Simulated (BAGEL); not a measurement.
# singlet GaSiH4O+: a chain of runs

We compute a single-point energy (singlet GaSiH4O+, HF/def2-SVP), then a single-point energy (doublet GaSiH4O, NEVPT2(3,2)/def2-SVP) of GaH4OSi. 

The results are computed with BAGEL 1.2.2.

### Step 1. The molecule

GaSiH4O+: 7 atoms, total charge +1, spin state singlet. SMILES of the parent species: `[SiH3][O][GaH]`. The shape is that of a PBE0-D4/def2-TZVP optimisation. This is one conformer, not always the lowest. That shape belongs to the parent species and isn't relaxed for this state.

Bond lengths: Si1–O2 1.632 Å, O2–Ga3 1.793 Å, Si1–H4 1.488 Å, Si1–H5 1.491 Å, Si1–H6 1.488 Å, Ga3–H7 1.605 Å. Angles: Si1–O2–Ga3 142.9°, O2–Si1–H4 109.9°, O2–Si1–H5 111.5°, O2–Si1–H6 109.9°, O2–Ga3–H7 113.7°, H4–Si1–H5 108.4°, H4–Si1–H6 108.7°, H5–Si1–H6 108.3°.

### Step 2. The energy at HF/def2-SVP (density fitting with svp-jkfit) (run 1)

Input file input.json:

```json
{ "bagel" : [

{
  "title" : "molecule",
  "basis" : "svp",
  "df_basis" : "svp-jkfit",
  "angstrom" : "true",
  "geometry" : [
    { "atom" : "Si", "xyz" : [   -0.907098,    0.576696,   -0.244495 ] },
    { "atom" : "O", "xyz" : [    0.281702,   -0.375404,    0.340405 ] },
    { "atom" : "Ga", "xyz" : [    1.972302,   -0.895804,    0.047805 ] },
    { "atom" : "H", "xyz" : [   -2.098998,   -0.248304,   -0.578695 ] },
    { "atom" : "H", "xyz" : [   -0.473698,    1.297396,   -1.475795 ] },
    { "atom" : "H", "xyz" : [   -1.295698,    1.586496,    0.776305 ] },
    { "atom" : "H", "xyz" : [    2.521500,   -1.941000,    1.134400 ] }
  ]
},
{
  "title" : "hf",
  "charge" : 1
},
{
  "title" : "print",
  "file" : "orbitals.molden",
  "orbitals" : "true"
}

]}
```

Command:

```console
$ BAGEL_NUM_THREADS=1 BAGEL input.json > input.out
```

Output:

```text
* using 1 threads per process

  ===============================================================
  ===============================================================

  *** Geometry ***

  { "atom" : "Si", "xyz" : [     -1.714167,      1.089797,     -0.462029 ] },
  { "atom" : "O", "xyz" : [      0.532340,     -0.709411,      0.643272 ] },
  { "atom" : "Ga", "xyz" : [      3.727111,     -1.692824,      0.090338 ] },
  { "atom" : "H", "xyz" : [     -3.966531,     -0.469227,     -1.093575 ] },
  { "atom" : "H", "xyz" : [     -0.895159,      2.451723,     -2.788848 ] },
  { "atom" : "H", "xyz" : [     -2.448514,      2.998043,      1.467004 ] },
  { "atom" : "H", "xyz" : [      4.764944,     -3.667958,      2.143705 ] },

  Number of auxiliary basis functions:      543

  Since a DF basis is specified, we compute 2- and 3-index integrals:
    o Being stored without compression. Storage requirement is 0.031 GB

  Number of basis functions:       84
  Number of electrons      :       57

    * METHOD: MOLECULE                             0.30

  *** RHF ***

  === Nuclear Repulsion ===
   226.8624407888

      * DIIS with orbital gradients will be used.

  === RHF iteration (svp) ===
      0      -2288.50111886          0.01852450           0.09
      1      -2288.55671444          0.01844981           0.09
      2      -2288.70415155          0.00142915           0.09
      3      -2288.70623444          0.00030590           0.09
      4      -2288.70633998          0.00010110           0.09
      5      -2288.70635381          0.00004389           0.09
      6      -2288.70635656          0.00002110           0.09
      7      -2288.70635719          0.00000664           0.09
      8      -2288.70635729          0.00000275           0.09
      9      -2288.70635730          0.00000130           0.09
     10      -2288.70635730          0.00000044           0.09
     11      -2288.70635730          0.00000015           0.09
     12      -2288.70635730          0.00000004           0.09
     13      -2288.70635730          0.00000002           0.09
     14      -2288.70635730          0.00000001           0.09
    * SCF iteration converged.

    * Permanent dipole moment:
           (   -2.466023,     0.625843,     0.607749) a.u.

    * METHOD: HF                                   1.55

    * METHOD: PRINT                                0.02

  ===============================================================
```

It took 2 s on 1 thread of Arm Neoverse V1, shared host; peak memory 0.14 GiB.

### Step 3. Doublet neutral GaSiH4O: a single-point energy at NEVPT2(3,2)/def2-SVP (density fitting with svp-jkfit) (run 2)

Input file input.json:

```json
{ "bagel": [

{
  "title": "molecule",
  "basis": "svp",
  "df_basis": "svp-jkfit",
  "angstrom": true,
  "geometry": [
    { "atom": "Si", "xyz": [   -0.907098,    0.576696,   -0.244495 ] },
    { "atom": "O", "xyz": [    0.281702,   -0.375404,    0.340405 ] },
    { "atom": "Ga", "xyz": [    1.972302,   -0.895804,    0.047805 ] },
    { "atom": "H", "xyz": [   -2.098998,   -0.248304,   -0.578695 ] },
    { "atom": "H", "xyz": [   -0.473698,    1.297396,   -1.475795 ] },
    { "atom": "H", "xyz": [   -1.295698,    1.586496,    0.776305 ] },
    { "atom": "H", "xyz": [    2.521500,   -1.941000,    1.134400 ] }
  ]
},
{
  "title": "hf",
  "charge": 1
},
{
  "title": "casscf",
  "nstate": 1,
  "nact": 2,
  "nclosed": 27,
  "nspin": 1,
  "active": [26, 29],
  "maxiter": 200,
  "natocc": true
},
{
  "title": "nevpt2",
  "nstate": 1,
  "nact": 2,
  "nclosed": 27,
  "nspin": 1,
  "active": [26, 29],
  "maxiter": 200,
  "natocc": true,
  "ncore": 15
},
{
  "title": "print",
  "file": "orbitals.molden",
  "orbitals": true
}

]}
```

Command:

```console
$ BAGEL_NUM_THREADS=1 BAGEL input.json > input.out
```

Output:

```text
* using 1 threads per process

  ===============================================================
  ===============================================================

  *** Geometry ***

  { "atom" : "Si", "xyz" : [     -1.714167,      1.089797,     -0.462029 ] },
  { "atom" : "O", "xyz" : [      0.532340,     -0.709411,      0.643272 ] },
  { "atom" : "Ga", "xyz" : [      3.727111,     -1.692824,      0.090338 ] },
  { "atom" : "H", "xyz" : [     -3.966531,     -0.469227,     -1.093575 ] },
  { "atom" : "H", "xyz" : [     -0.895159,      2.451723,     -2.788848 ] },
  { "atom" : "H", "xyz" : [     -2.448514,      2.998043,      1.467004 ] },
  { "atom" : "H", "xyz" : [      4.764944,     -3.667958,      2.143705 ] },

  Number of auxiliary basis functions:      543

  Since a DF basis is specified, we compute 2- and 3-index integrals:
    o Being stored without compression. Storage requirement is 0.031 GB

  Number of basis functions:       84
  Number of electrons      :       57

    * METHOD: MOLECULE                             0.30

  *** RHF ***

  === Nuclear Repulsion ===
   226.8624407888

      * DIIS with orbital gradients will be used.

  === RHF iteration (svp) ===
      0      -2288.50111886          0.01852450           0.09
      1      -2288.55671444          0.01844981           0.08
      2      -2288.70415155          0.00142915           0.09
      3      -2288.70623444          0.00030590           0.08
      4      -2288.70633998          0.00010110           0.08
      5      -2288.70635381          0.00004389           0.08
      6      -2288.70635656          0.00002110           0.08
      7      -2288.70635719          0.00000664           0.08
      8      -2288.70635729          0.00000275           0.08
      9      -2288.70635730          0.00000130           0.08
     10      -2288.70635730          0.00000044           0.08
     11      -2288.70635730          0.00000015           0.08
     12      -2288.70635730          0.00000004           0.08
     13      -2288.70635730          0.00000002           0.08
     14      -2288.70635730          0.00000001           0.08
    * SCF iteration converged.

    * Permanent dipole moment:
           (   -2.466023,     0.625843,     0.607749) a.u.

    * METHOD: HF                                   1.53

  ---------------------------
      CASSCF calculation
  ---------------------------

    ==== Active orbitals : =====
         Orbital 26
         Orbital 29
    ============================

    * nstate   :      1
    * nclosed  :     27
    * nact     :      2
    * nvirt    :     55
  === CASSCF iteration (svp) ===

    * Using the second-order algorithm

      0  0     -2288.98361051     9.12e-03      0.02

      1  0     -2289.00479009     5.34e-04      0.46

      2  0     -2289.00484715     6.55e-05      0.42

      3  0     -2289.00484734     1.14e-04      0.41

      4  0     -2289.00484735     4.35e-05      0.47

      5  0     -2289.00484736     3.32e-05      0.39

      6  0     -2289.00484736     2.06e-05      0.35

      7  0     -2289.00484736     1.17e-05      0.34

      8  0     -2289.00484736     4.30e-06      0.27

      9  0     -2289.00484736     1.03e-06      0.29

     10  0     -2289.00484736     1.16e-07      0.27

     11  0     -2289.00484736     6.20e-08      0.29

     12  0     -2289.00484736     1.39e-08      0.27

     13  0     -2289.00484736     6.43e-09      0.29

    * Second-order optimization converged. *

     guess   0:   closed 1.                   open .1

  === FCI iteration ===

      0  0 *   -2289.00484736     4.31e-14      0.00

     * ci vector, state   0, <S^2> = 0.7500
       2a     1.0000000000

    * METHOD: CASSCF                               4.72

    * freezing 15 orbitals

  === DF-NEVPT2 calculation ===

    * 3-index integral transformation done
    * assembly done

      NEVPT2 correlation energy:   -0.4744380159      0.16

          (+0)     -0.3666029626
          (+0)'    -0.0049418718
          (+1)     -0.0064739253
          (+1)'    -0.0000000000
          (+2)      0.0000000000
          (-1)     -0.0843815278
          (-1)'    -0.0003057172
          (-2)     -0.0117320112

      NEVPT2 total energy:       -2289.4792853790

    * METHOD: NEVPT2                               0.30

    * METHOD: PRINT                                0.02

  ===============================================================
```

Wall time 7.2 s (1 thread of Arm Neoverse V1, shared host); peak memory 0.14 GiB.

### Step 4. Outcome

| quantity | value |
| --- | --- |
| run 1, HF/def2-SVP: total energy | -2288.70636 Eh |
| run 1, HF/def2-SVP: HOMO energy | -16.22 eV |
| run 1, HF/def2-SVP: LUMO energy | -7.52 eV |
| run 1, HF/def2-SVP: HOMO–LUMO gap | 8.70 eV |
| doublet neutral GaSiH4O: total energy | -2289.47929 Eh |
